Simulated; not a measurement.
# BFHO: atomisation energy

How much energy holds BFHO together? The task is an atomisation energy, for BFHO. SMILES: [O]BF.

Computed with the Python package of the program. Level of theory: B3LYP+D4/aug-cc-pVDZ.

## Step 1: The structure

Bond lengths: O1–B2 1.488 Å, B2–F3 1.475 Å, B2–H4 1.170 Å. Angles: O1–B2–F3 122.5°, O1–B2–H4 113.9°, F3–B2–H4 123.6°.

No structure file is read: the coordinates are typed or built in the script.

## Step 2: Script

File bfho_tae.py:

```python
from collections import Counter

import dft as az


def energy_of(molecule, charge=0, unpaired=0):
    calc = (
        molecule.calculation()
        .basis(gaussian="aug-cc-pVDZ")
        .functional("b3lyp", dispersion="d4")
    )
    if charge:
        calc = calc.charge(charge)
    if unpaired:
        calc = calc.spin("collinear", total=unpaired)
    report = calc.run(threads=1, backend="cpu").report
    if report["published_state_doubts"]:
        print("  doubts:", report["published_state_doubts"])
    return report["free_energy_ev"]


def main() -> None:
    mol = (
        az.Crystal.molecule()
        .atom("O", [1.3123, 0.3696, -0.4754])
        .atom("B", [-0.0161, -0.0597, 0.0405])
        .atom("F", [-1.2799, 0.5352, -0.4334])
        .atom("H", [0.0392, -0.9053, 0.8479])
    )

    unpaired = {"O": 2, "B": 1, "F": 1, "H": 1}
    counts = Counter(site.symbol for site in mol.cartesian_sites)
    atom_energy = {s: energy_of(az.Crystal.molecule().atom(s, (0, 0, 0)), 0, unpaired[s]) for s in counts}
    whole = energy_of(mol, 0, 1)
    for s, e in atom_energy.items():
        print(f"{s:2s} x{counts[s]}  {e:14.5f} eV")
    print(f"BFHO: {whole:.5f} eV")
    split = sum(counts[s] * e for s, e in atom_energy.items()) - whole
    print(f"atomisation energy (no zero-point term): {split:.3f} eV, {split / sum(counts.values()):.3f} eV an atom")


if __name__ == "__main__":
    main()
```

## Step 3: Launch

Launch:

```
$ python bfho_tae.py
```

The program printed:

```text
O  x1     -2042.95355 eV
B  x1      -671.07584 eV
F  x1     -2714.04987 eV
H  x1       -13.65079 eV
BFHO: -5457.08052 eV
atomisation energy (no zero-point term): 15.350 eV, 3.838 eV an atom
```

Wall time 3.3 s (1 thread of Intel Xeon 6975P-C (Granite Rapids), shared host); peak memory 0.24 GiB.

Lines on the test bed's own set-up are left out of the output.

## Step 4: Run by run

One row for each of the 5 runs:

| run | system | unpaired or total moment | energy (eV) | <S²> | SCF cycles | CPU time (s) |
| --- | --- | --- | --- | --- | --- | --- |
| 1 | O | 2 | -2042.9536 | 2.00 | 11 | 0.09 |
| 2 | B | 1 | -671.0758 | 0.75 | 12 | 0.11 |
| 3 | F | 1 | -2714.0499 | 0.75 | 11 | 0.08 |
| 4 | H | 1 | -13.6508 | 0.75 | 10 | 0.04 |
| 5 | BFHO | 1 | -5457.0805 | 0.75 | 30 | 2.6 |

Totals carry meaning only in balanced differences at one level of theory.

## Step 5: Results

| quantity | value |
| --- | --- |
| atomisation energy, no zero point | 15.350 eV |
| runs compared | 5 |

What this shows: Zero-point motion and spin-orbit terms of the atoms are left out, and both would lower it. 15.350 eV from the electronic energies, without the zero-point term. What to keep in mind:
- The geometry is a force-field or estimated start, not a minimum of this method, and the basis set is short of its limit. All parts are taken at fixed geometry, without zero-point energy.
- The species is open-shell (spin multiplicity 2).
- b3lyp holds the VWN-RPA fit, as in Gaussian; the form of ORCA and Turbomole is b3lyp5.
